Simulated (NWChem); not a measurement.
# C2H2ClF; SMILES C=C(F)Cl

```xyz
6

C     -1.1824     1.1530     0.0000
C     -0.0579     0.4482     0.0000
F      1.1380     1.0040     0.0000
Cl     0.0280    -1.2671     0.0000
H     -2.1495     0.6546     0.0000
H     -1.1270     2.2422     0.0000
```
Atoms are numbered in this order, from 1.

Computed with NWChem. Geometry: optimised at PBE0/def2-SVP. Total energies of different functionals are on different scales.

```json
[
 {"level": "B3LYP/def2-TZVP", "energy (Ha)": "-637.5302", "highest occupied level (eV)": "-7.40", "orbital gap (eV)": "7.00", "dipole (D)": "1.19"},
 {"level": "PBE/def2-TZVP", "energy (Ha)": "-637.1339", "highest occupied level (eV)": "-6.39", "orbital gap (eV)": "5.26", "dipole (D)": "1.05"},
 {"level": "BLYP/def2-TZVP", "energy (Ha)": "-637.4744", "highest occupied level (eV)": "-6.25", "orbital gap (eV)": "5.22", "dipole (D)": "1.07"},
 {"level": "PW6B95/def2-TZVP", "energy (Ha)": "-638.0720", "highest occupied level (eV)": "-7.73", "orbital gap (eV)": "7.65", "dipole (D)": "1.23"},
 {"level": "LC-wPBE (HJS exchange hole, range parameter 0.4 per bohr)/def2-TZVP", "energy (Ha)": "-637.2373", "highest occupied level (eV)": "-10.37", "orbital gap (eV)": "12.55", "dipole (D)": "1.27"},
 {"level": "OLYP/def2-TZVP", "energy (Ha)": "-637.4841", "highest occupied level (eV)": "-6.23", "orbital gap (eV)": "5.31", "dipole (D)": "1.04"},
 {"level": "B3PW91/def2-TZVP", "energy (Ha)": "-637.4074", "highest occupied level (eV)": "-7.43", "orbital gap (eV)": "7.05", "dipole (D)": "1.20"},
 {"level": "B97-2/def2-TZVP", "energy (Ha)": "-637.4915", "highest occupied level (eV)": "-7.37", "orbital gap (eV)": "[?]", "dipole (D)": "1.20"},
 {"level": "PW91/def2-TZVP", "energy (Ha)": "-637.4472", "highest occupied level (eV)": "-6.44", "orbital gap (eV)": "5.25", "dipole (D)": "1.06"}
]
```

Q: Some entries are withheld; supply them.

A: 
- B97-2/def2-TZVP, orbital gap (eV): 7.18
